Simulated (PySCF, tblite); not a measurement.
# AsH6NO, a complex of two parts: NMR shifts, interaction energy, infrared bands, spin-spin couplings and core binding energies, part 2 of 3

tblite 0.8.0 and PySCF 2.14.0. Atoms count from 0, parts from 1. The steps go on from the part before.

### 5 Counterpoise and decomposition: wB97M-D3(BJ)/def2-TZVPD

The job: settings as JSON, then the geometry in Å.

```
{"job": {"kind": "inter", "xc": "wB97M-D3(BJ)", "basis": "def2-TZVPD", "pairs": false}, "charge": 0, "multiplicity": 1, "parts": [{"atoms": "0-4", "charge": 0, "multiplicity": 1}, {"atoms": "5-8", "charge": 0, "multiplicity": 1}]}
O      0.979395    -0.584565     0.139314
N     -0.303909    -0.296623     0.629733
H      1.142613    -0.049606    -0.648222
H     -0.984719    -0.529881    -0.091696
H     -0.357597     0.705694     0.815663
As     2.118641     1.652059     2.172950
H      1.860446     0.440291     3.052355
H      3.480425     1.137643     1.729639
H      2.719791     2.461017     3.318474
```

With the program's defaults for keys left out, this is: wB97M-D3(BJ)/def2-TZVPD interaction energy, counterpoise and uncorrected, gas phase.

The program printed:

```text
part 1, own basis, geometry of the cluster
coarse grid: 17720 points
cycle   1  E = -131.7394561100  dE =  7.325e-02  |g| = 5.279e-01  |ddm| = 1.492e+00
cycle   2  E = -131.7492194988  dE = -9.763e-03  |g| = 5.322e-01  |ddm| = 5.947e-01
cycle   3  E = -131.7944017918  dE = -4.518e-02  |g| = 6.127e-02  |ddm| = 2.438e-01
cycle   4  E = -131.7950083192  dE = -6.065e-04  |g| = 1.269e-02  |ddm| = 3.225e-02
cycle   5  E = -131.7950437525  dE = -3.543e-05  |g| = 7.005e-03  |ddm| = 2.165e-02
cycle   6  E = -131.7950542807  dE = -1.053e-05  |g| = 7.898e-04  |ddm| = 4.461e-03
cycle   7  E = -131.7950547144  dE = -4.337e-07  |g| = 1.484e-04  |ddm| = 3.728e-03
final grid: 38320 points
cycle   8  E = -131.7950522230  dE = -3.028e-08  |g| = 8.415e-05  |ddm| = 1.279e-03
cycle   9  E = -131.7950522277  dE = -4.618e-09  |g| = 5.396e-05  |ddm| = 4.093e-04
cycle  10  E = -131.7950522287  dE = -9.994e-10  |g| = 2.313e-05  |ddm| = 8.369e-05
converged SCF energy = -131.7950522287

part 2, own basis, geometry of the cluster
coarse grid: 14752 points
cycle   1  E = -2237.6603965642  dE = -9.483e-01  |g| = 3.339e-01  |ddm| = 1.486e+00
cycle   2  E = -2237.6669653442  dE = -6.569e-03  |g| = 2.657e-01  |ddm| = 2.827e-01
cycle   3  E = -2237.6714064593  dE = -4.441e-03  |g| = 1.735e-02  |ddm| = 1.318e-01
cycle   4  E = -2237.6715155938  dE = -1.091e-04  |g| = 5.063e-03  |ddm| = 2.126e-02
cycle   5  E = -2237.6715323034  dE = -1.671e-05  |g| = 9.729e-04  |ddm| = 9.212e-03
cycle   6  E = -2237.6715332337  dE = -9.304e-07  |g| = 1.664e-04  |ddm| = 3.193e-03
final grid: 29192 points
cycle   7  E = -2237.6715523304  dE = -2.884e-08  |g| = 1.583e-04  |ddm| = 7.704e-04
cycle   8  E = -2237.6715523343  dE = -3.870e-09  |g| = 1.390e-04  |ddm| = 2.415e-04
cycle   9  E = -2237.6715523359  dE = -1.605e-09  |g| = 1.443e-05  |ddm| = 7.976e-05
cycle  10  E = -2237.6715523362  dE = -3.047e-10  |g| = 2.369e-06  |ddm| = 7.972e-05
converged SCF energy = -2237.6715523362

part 1, own basis, relaxed alone
coarse grid: 17720 points
cycle   1  E = -131.7396657560  dE =  7.473e-02  |g| = 5.269e-01  |ddm| = 1.493e+00
cycle   2  E = -131.7495273454  dE = -9.862e-03  |g| = 5.305e-01  |ddm| = 5.937e-01
cycle   3  E = -131.7944100380  dE = -4.488e-02  |g| = 6.117e-02  |ddm| = 2.432e-01
cycle   4  E = -131.7950142522  dE = -6.042e-04  |g| = 1.265e-02  |ddm| = 3.216e-02
cycle   5  E = -131.7950495050  dE = -3.525e-05  |g| = 6.989e-03  |ddm| = 2.157e-02
cycle   6  E = -131.7950599807  dE = -1.048e-05  |g| = 7.898e-04  |ddm| = 4.453e-03
cycle   7  E = -131.7950604131  dE = -4.324e-07  |g| = 1.479e-04  |ddm| = 3.727e-03
final grid: 38320 points
cycle   8  E = -131.7950476875  dE = -3.164e-08  |g| = 8.176e-05  |ddm| = 1.480e-03
cycle   9  E = -131.7950476924  dE = -4.836e-09  |g| = 5.059e-05  |ddm| = 4.936e-04
cycle  10  E = -131.7950476934  dE = -9.995e-10  |g| = 2.293e-05  |ddm| = 1.088e-04
converged SCF energy = -131.7950476934

part 2, own basis, relaxed alone
coarse grid: 14752 points
cycle   1  E = -2237.6605498752  dE = -9.509e-01  |g| = 3.334e-01  |ddm| = 1.482e+00
cycle   2  E = -2237.6669833357  dE = -6.433e-03  |g| = 2.658e-01  |ddm| = 2.816e-01
cycle   3  E = -2237.6714279747  dE = -4.445e-03  |g| = 1.715e-02  |ddm| = 1.315e-01
cycle   4  E = -2237.6715365628  dE = -1.086e-04  |g| = 5.080e-03  |ddm| = 2.137e-02
cycle   5  E = -2237.6715533939  dE = -1.683e-05  |g| = 9.820e-04  |ddm| = 9.207e-03
cycle   6  E = -2237.6715543464  dE = -9.525e-07  |g| = 1.670e-04  |ddm| = 3.222e-03
final grid: 29192 points
cycle   7  E = -2237.6715628019  dE = -3.030e-08  |g| = 1.594e-04  |ddm| = 8.635e-04
cycle   8  E = -2237.6715628061  dE = -4.223e-09  |g| = 1.382e-04  |ddm| = 2.802e-04
cycle   9  E = -2237.6715628077  dE = -1.608e-09  |g| = 1.514e-05  |ddm| = 8.054e-05
cycle  10  E = -2237.6715628081  dE = -3.606e-10  |g| = 1.983e-06  |ddm| = 8.818e-05
converged SCF energy = -2237.6715628081

cluster
final grid: 67512 points
cycle   1  E = -2369.4685721881  dE = -1.948e-03  |g| = 1.786e-02  |ddm| = 3.376e-01
cycle   2  E = -2369.4687168044  dE = -1.446e-04  |g| = 1.180e-02  |ddm| = 6.358e-02
cycle   3  E = -2369.4687467164  dE = -2.991e-05  |g| = 4.439e-03  |ddm| = 1.254e-02
cycle   4  E = -2369.4687540683  dE = -7.352e-06  |g| = 1.371e-03  |ddm| = 9.214e-03
cycle   5  E = -2369.4687547619  dE = -6.935e-07  |g| = 4.460e-04  |ddm| = 2.574e-03
cycle   6  E = -2369.4687548216  dE = -5.970e-08  |g| = 1.068e-04  |ddm| = 7.431e-04
cycle   7  E = -2369.4687548292  dE = -7.601e-09  |g| = 1.904e-05  |ddm| = 4.718e-04
cycle   8  E = -2369.4687548294  dE = -2.733e-10  |g| = 6.355e-06  |ddm| = 7.663e-05
converged SCF energy = -2369.4687548294

part 1 in the basis of the cluster
final grid: 67512 points
cycle   1  E = -131.7951349048  dE = -8.445e-05  |g| = 1.840e-03  |ddm| = 1.662e-01
cycle   2  E = -131.7951371111  dE = -2.206e-06  |g| = 3.525e-04  |ddm| = 2.477e-02
cycle   3  E = -131.7951372030  dE = -9.184e-08  |g| = 1.683e-04  |ddm| = 5.016e-03
cycle   4  E = -131.7951372084  dE = -5.422e-09  |g| = 2.921e-05  |ddm| = 2.058e-04
cycle   5  E = -131.7951372088  dE = -3.760e-10  |g| = 1.357e-05  |ddm| = 1.538e-04
converged SCF energy = -131.7951372088

part 2 in the basis of the cluster
final grid: 67512 points
cycle   1  E = -2237.6717490161  dE = -2.003e-04  |g| = 2.652e-03  |ddm| = 2.793e-01
cycle   2  E = -2237.6717552082  dE = -6.192e-06  |g| = 5.918e-04  |ddm| = 5.031e-02
cycle   3  E = -2237.6717555593  dE = -3.511e-07  |g| = 2.848e-04  |ddm| = 1.237e-02
cycle   4  E = -2237.6717555679  dE = -8.624e-09  |g| = 3.995e-05  |ddm| = 6.091e-04
cycle   5  E = -2237.6717555689  dE = -1.036e-09  |g| = 6.056e-06  |ddm| = 3.025e-04
cycle   6  E = -2237.6717555690  dE = -3.911e-11  |g| = 2.286e-06  |ddm| = 3.149e-05
converged SCF energy = -2237.6717555690

Interaction energy (kcal/mol)
  counterpoise       -2.444
  uncorrected        -2.628
  dispersion part    -1.276
  deformation         0.005
  binding            -2.439

Decomposition of the uncorrected value (kcal/mol)
  electrostatic      -3.849
  Pauli               3.834
  orbital            -1.337
  dispersion         -1.276

Charge of each part in the cluster: 0.007 -0.007
```

Wall time 43 s (1 thread of Arm Neoverse V1, shared host); peak memory 0.65 GiB.

Contacts at this geometry (a selection, picked against the atoms' radii; other short pairs can be missing):

| atoms | distance (Å) | kind (by distance and angle) | angle (°) |
| --- | --- | --- | --- |
| O0···As5 | 3.23 | inside the van der Waals sum | – |

The decomposition goes in steps from the parts' own densities: electrostatics between them unchanged, then the rise on making their orbitals orthogonal (called Pauli here; it holds the exchange-correlation between the parts too, so it can be small or negative at long range), then orbital relaxation, then the dispersion term. Charges of the parts share the cluster's density out in proportion to the parts' own densities.

The SCF energies in the log hold no dispersion term; the tabulated energies do.

The parts:

| part | SMILES | deformation (kcal/mol) | HOMO alone (eV) | charge in the cluster (e) |
| --- | --- | --- | --- | --- |
| 1 | NO | 0.00 | -10.08 | 0.007 |
| 2 | [AsH3] | 0.01 | -10.10 | -0.007 |

0.06 electrons are displaced on forming the cluster; the change lies nearest to As5 27 %; H6 18 %; H4, H7, H8 about 11 % each; O0 8 %.

### 6 Interaction energy: PBE0-D3(BJ)/def2-TZVPD

The job: settings as JSON, then the geometry in Å.

```
{"job": {"kind": "inter", "xc": "PBE0", "basis": "def2-TZVPD", "disp": "d3bj"}, "charge": 0, "multiplicity": 1, "parts": [{"atoms": "0-4", "charge": 0, "multiplicity": 1}, {"atoms": "5-8", "charge": 0, "multiplicity": 1}]}
O      0.979395    -0.584565     0.139314
N     -0.303909    -0.296623     0.629733
H      1.142613    -0.049606    -0.648222
H     -0.984719    -0.529881    -0.091696
H     -0.357597     0.705694     0.815663
As     2.118641     1.652059     2.172950
H      1.860446     0.440291     3.052355
H      3.480425     1.137643     1.729639
H      2.719791     2.461017     3.318474
```

Level: PBE0-D3(BJ)/def2-TZVPD interaction energy, counterpoise and uncorrected, gas phase.

The program printed:

```text
part 1, own basis, geometry of the cluster
coarse grid: 4008 points
cycle   1  E = -131.5736555838  dE =  1.235e-01  |g| = 5.441e-01  |ddm| = 1.470e+00
cycle   2  E = -131.5141937516  dE =  5.946e-02  |g| = 7.996e-01  |ddm| = 9.020e-01
cycle   3  E = -131.6290483090  dE = -1.149e-01  |g| = 7.556e-02  |ddm| = 4.813e-01
cycle   4  E = -131.6299092725  dE = -8.610e-04  |g| = 2.762e-02  |ddm| = 5.771e-02
cycle   5  E = -131.6300436041  dE = -1.343e-04  |g| = 8.873e-03  |ddm| = 2.813e-02
cycle   6  E = -131.6300589433  dE = -1.534e-05  |g| = 3.186e-04  |ddm| = 4.774e-03
cycle   7  E = -131.6300589713  dE = -2.798e-08  |g| = 6.228e-05  |ddm| = 6.487e-04
final grid: 38320 points
cycle   8  E = -131.6256655619  dE = -1.880e-05  |g| = 6.655e-03  |ddm| = 2.458e-02
cycle   9  E = -131.6256549719  dE =  1.059e-05  |g| = 1.012e-02  |ddm| = 1.012e-02
cycle  10  E = -131.6256735369  dE = -1.857e-05  |g| = 6.201e-04  |ddm| = 5.630e-03
cycle  11  E = -131.6256735959  dE = -5.901e-08  |g| = 2.301e-04  |ddm| = 5.055e-04
cycle  12  E = -131.6256736057  dE = -9.830e-09  |g| = 2.507e-05  |ddm| = 1.825e-04
cycle  13  E = -131.6256736059  dE = -1.491e-10  |g| = 5.222e-06  |ddm| = 2.341e-05
converged SCF energy = -131.6256736059

part 2, own basis, geometry of the cluster
coarse grid: 14752 points
cycle   1  E = -2237.3771369939  dE = -8.848e-01  |g| = 3.468e-01  |ddm| = 1.494e+00
cycle   2  E = -2237.3804126356  dE = -3.276e-03  |g| = 2.899e-01  |ddm| = 3.014e-01
cycle   3  E = -2237.3853535491  dE = -4.941e-03  |g| = 1.742e-02  |ddm| = 1.371e-01
cycle   4  E = -2237.3854182554  dE = -6.471e-05  |g| = 5.214e-03  |ddm| = 2.521e-02
cycle   5  E = -2237.3854255170  dE = -7.262e-06  |g| = 9.273e-04  |ddm| = 5.960e-03
final grid: 29192 points
cycle   6  E = -2237.3854546167  dE = -1.447e-07  |g| = 6.548e-04  |ddm| = 1.449e-03
cycle   7  E = -2237.3854546742  dE = -5.753e-08  |g| = 5.409e-04  |ddm| = 1.090e-03
cycle   8  E = -2237.3854547735  dE = -9.926e-08  |g| = 1.009e-04  |ddm| = 5.291e-04
cycle   9  E = -2237.3854547745  dE = -9.645e-10  |g| = 5.370e-06  |ddm| = 5.827e-05
converged SCF energy = -2237.3854547745

part 1, own basis, relaxed alone
coarse grid: 4008 points
cycle   1  E = -131.5738758539  dE =  1.249e-01  |g| = 5.429e-01  |ddm| = 1.473e+00
cycle   2  E = -131.5148747925  dE =  5.900e-02  |g| = 7.971e-01  |ddm| = 9.002e-01
cycle   3  E = -131.6290383281  dE = -1.142e-01  |g| = 7.532e-02  |ddm| = 4.800e-01
cycle   4  E = -131.6298934692  dE = -8.551e-04  |g| = 2.748e-02  |ddm| = 5.736e-02
cycle   5  E = -131.6300261574  dE = -1.327e-04  |g| = 8.851e-03  |ddm| = 2.803e-02
cycle   6  E = -131.6300414166  dE = -1.526e-05  |g| = 3.192e-04  |ddm| = 4.746e-03
cycle   7  E = -131.6300414444  dE = -2.782e-08  |g| = 6.232e-05  |ddm| = 6.532e-04
final grid: 38320 points
cycle   8  E = -131.6256689261  dE = -1.922e-05  |g| = 6.958e-03  |ddm| = 1.865e-02
cycle   9  E = -131.6256571108  dE =  1.182e-05  |g| = 1.066e-02  |ddm| = 1.017e-02
cycle  10  E = -131.6256775185  dE = -2.041e-05  |g| = 6.057e-04  |ddm| = 5.720e-03
cycle  11  E = -131.6256775746  dE = -5.615e-08  |g| = 2.328e-04  |ddm| = 5.050e-04
cycle  12  E = -131.6256775850  dE = -1.033e-08  |g| = 2.443e-05  |ddm| = 1.903e-04
cycle  13  E = -131.6256775851  dE = -1.608e-10  |g| = 5.807e-06  |ddm| = 2.682e-05
converged SCF energy = -131.6256775851

part 2, own basis, relaxed alone
coarse grid: 14752 points
cycle   1  E = -2237.3772743608  dE = -8.870e-01  |g| = 3.466e-01  |ddm| = 1.490e+00
cycle   2  E = -2237.3804774705  dE = -3.203e-03  |g| = 2.903e-01  |ddm| = 2.996e-01
cycle   3  E = -2237.3854100384  dE = -4.933e-03  |g| = 1.742e-02  |ddm| = 1.368e-01
cycle   4  E = -2237.3854747381  dE = -6.470e-05  |g| = 5.198e-03  |ddm| = 2.523e-02
cycle   5  E = -2237.3854820178  dE = -7.280e-06  |g| = 9.615e-04  |ddm| = 6.007e-03
final grid: 29192 points
cycle   6  E = -2237.3855005937  dE = -1.676e-07  |g| = 7.052e-04  |ddm| = 1.625e-03
cycle   7  E = -2237.3855006557  dE = -6.193e-08  |g| = 6.003e-04  |ddm| = 1.203e-03
cycle   8  E = -2237.3855007764  dE = -1.208e-07  |g| = 1.107e-04  |ddm| = 5.856e-04
cycle   9  E = -2237.3855007775  dE = -1.122e-09  |g| = 5.543e-06  |ddm| = 6.318e-05
cycle  10  E = -2237.3855007776  dE = -2.046e-11  |g| = 1.234e-06  |ddm| = 1.053e-05
converged SCF energy = -2237.3855007776

cluster
final grid: 67512 points
cycle   1  E = -2369.0135573540  dE = -2.247e-03  |g| = 2.149e-02  |ddm| = 3.347e-01
cycle   2  E = -2369.0135687232  dE = -1.137e-05  |g| = 2.460e-02  |ddm| = 4.785e-02
cycle   3  E = -2369.0136984590  dE = -1.297e-04  |g| = 4.956e-03  |ddm| = 1.831e-02
cycle   4  E = -2369.0137029267  dE = -4.468e-06  |g| = 1.013e-03  |ddm| = 3.290e-03
cycle   5  E = -2369.0137031406  dE = -2.139e-07  |g| = 6.150e-04  |ddm| = 1.490e-03
cycle   6  E = -2369.0137032147  dE = -7.403e-08  |g| = 8.214e-05  |ddm| = 5.962e-04
cycle   7  E = -2369.0137032161  dE = -1.444e-09  |g| = 1.565e-05  |ddm| = 9.939e-05
cycle   8  E = -2369.0137032162  dE = -6.276e-11  |g| = 6.828e-06  |ddm| = 1.968e-05
converged SCF energy = -2369.0137032162

part 1 in the basis of the cluster
final grid: 67512 points
cycle   1  E = -131.6257509105  dE = -7.923e-05  |g| = 6.404e-04  |ddm| = 1.660e-01
cycle   2  E = -131.6257511391  dE = -2.286e-07  |g| = 2.224e-04  |ddm| = 8.404e-03
cycle   3  E = -131.6257511404  dE = -1.317e-09  |g| = 2.214e-04  |ddm| = 7.898e-04
cycle   4  E = -131.6257511500  dE = -9.599e-09  |g| = 1.277e-05  |ddm| = 1.596e-04
cycle   5  E = -131.6257511501  dE = -2.558e-11  |g| = 5.288e-06  |ddm| = 1.150e-05
converged SCF energy = -131.6257511501

part 2 in the basis of the cluster
final grid: 67512 points
cycle   1  E = -2237.3856350193  dE = -1.846e-04  |g| = 1.002e-03  |ddm| = 2.735e-01
cycle   2  E = -2237.3856357645  dE = -7.451e-07  |g| = 3.170e-04  |ddm| = 1.811e-02
cycle   3  E = -2237.3856357754  dE = -1.096e-08  |g| = 2.684e-04  |ddm| = 1.373e-03
cycle   4  E = -2237.3856357837  dE = -8.238e-09  |g| = 1.418e-05  |ddm| = 3.141e-04
cycle   5  E = -2237.3856357837  dE = -6.503e-11  |g| = 3.888e-06  |ddm| = 2.206e-05
converged SCF energy = -2237.3856357837

Interaction energy (kcal/mol)
  counterpoise       -2.571
  uncorrected        -2.737
  dispersion part    -1.118
  deformation         0.032
  binding            -2.540

Decomposition of the uncorrected value (kcal/mol)
  electrostatic      -3.693
  Pauli               3.575
  orbital            -1.502
  dispersion         -1.118

Charge of each part in the cluster: 0.007 -0.007
```

Wall time 18 s (1 thread of Arm Neoverse V1, shared host); peak memory 0.65 GiB.

Counterpoise interaction energy: -2.57 kcal/mol.

### 7 Harmonic vibrations: PBE0-D3(BJ)/def2-SVPD

The job: settings as JSON, then the geometry in Å.

```
{"job": {"kind": "irdft", "xc": "PBE0", "basis": "def2-SVPD", "disp": "d3bj", "grid": 2}, "charge": 0, "multiplicity": 1, "parts": [{"atoms": "0-4", "charge": 0, "multiplicity": 1}, {"atoms": "5-8", "charge": 0, "multiplicity": 1}]}
O      0.979395    -0.584565     0.139314
N     -0.303909    -0.296623     0.629733
H      1.142613    -0.049606    -0.648222
H     -0.984719    -0.529881    -0.091696
H     -0.357597     0.705694     0.815663
As     2.118641     1.652059     2.172950
H      1.860446     0.440291     3.052355
H      3.480425     1.137643     1.729639
H      2.719791     2.461017     3.318474
```

Method: PBE0-D3(BJ)/def2-SVPD harmonic vibrations by differences of gradients, gas phase.

The program printed:

```text
coarse grid: 32464 points
cycle   1  E = -2368.5447648861  dE = -7.712e-01  |g| = 5.163e-01  |ddm| = 3.116e+00
cycle   2  E = -2368.4996056405  dE =  4.516e-02  |g| = 7.126e-01  |ddm| = 1.481e+00
cycle   3  E = -2368.5948623385  dE = -9.526e-02  |g| = 9.058e-02  |ddm| = 6.691e-01
cycle   4  E = -2368.5962405793  dE = -1.378e-03  |g| = 2.070e-02  |ddm| = 1.102e-01
cycle   5  E = -2368.5963112332  dE = -7.065e-05  |g| = 8.882e-03  |ddm| = 4.662e-02
cycle   6  E = -2368.5963280594  dE = -1.683e-05  |g| = 8.846e-04  |ddm| = 8.834e-03
cycle   7  E = -2368.5963281701  dE = -1.108e-07  |g| = 1.928e-04  |ddm| = 1.947e-03
final grid: 67512 points
cycle   8  E = -2368.5963424966  dE = -1.762e-08  |g| = 1.716e-04  |ddm| = 1.261e-03
cycle   9  E = -2368.5963424966  dE =  5.593e-11  |g| = 1.769e-04  |ddm| = 5.061e-04
cycle  10  E = -2368.5963425003  dE = -3.725e-09  |g| = 1.772e-05  |ddm| = 2.367e-04
cycle  11  E = -2368.5963425004  dE = -6.003e-11  |g| = 4.217e-06  |ddm| = 1.824e-05
converged SCF energy = -2368.5963425004

mode    cm-1     km/mol
  1      65.9     26.15
  2      83.4     10.14
  3      90.0     34.50
  4     110.3    111.26
  5     135.5      0.08
  6     188.5     36.00
  7     503.2     49.13
  8     926.2     24.10
  9     953.1     41.65
 10    1020.1     13.13
 11    1024.7     10.47
 12    1146.8     46.10
 13    1346.2      0.79
 14    1379.2     17.54
 15    1635.2     38.18
 16    2219.8    107.84
 17    2242.4     75.18
 18    2259.5     64.85
 19    3466.2      9.23
 20    3581.2      5.49
 21    3790.4     17.02
```

Run time: 6.6 min. Hardware: 1 thread of Arm Neoverse V1, shared host; peak memory 0.61 GiB.

The strongest bands and the atoms that carry them:

| cm⁻¹ | km/mol | atoms |
| --- | --- | --- |
| 110 | 111.3 | H4 23 %, H3 17 %, H7 13 %, H8 12 % |
| 503 | 49.1 | H2 63 %, H4 14 %, H3 14 % |
| 1147 | 46.1 | O0 28 %, N1 25 %, H4 23 %, H3 22 % |
| 2220 | 107.8 | H8 87 % |
| 2242 | 75.2 | H7 81 %, H8 11 % |
| 2260 | 64.8 | H6 88 %, H7 10 % |

Strongest bands of the parts alone (cm⁻¹, km/mol): part 1: 483 (32), 945 (48), 1140 (54); part 2: 2218 (65), 2236 (92), 2237 (91).

On forming the cluster at 298.15 K and 1 atm (harmonic, kcal/mol): zero-point energy +1.02, all enthalpy terms beyond the electronic energy +1.33, −TΔS +7.14.

[end of part 2 of 3]
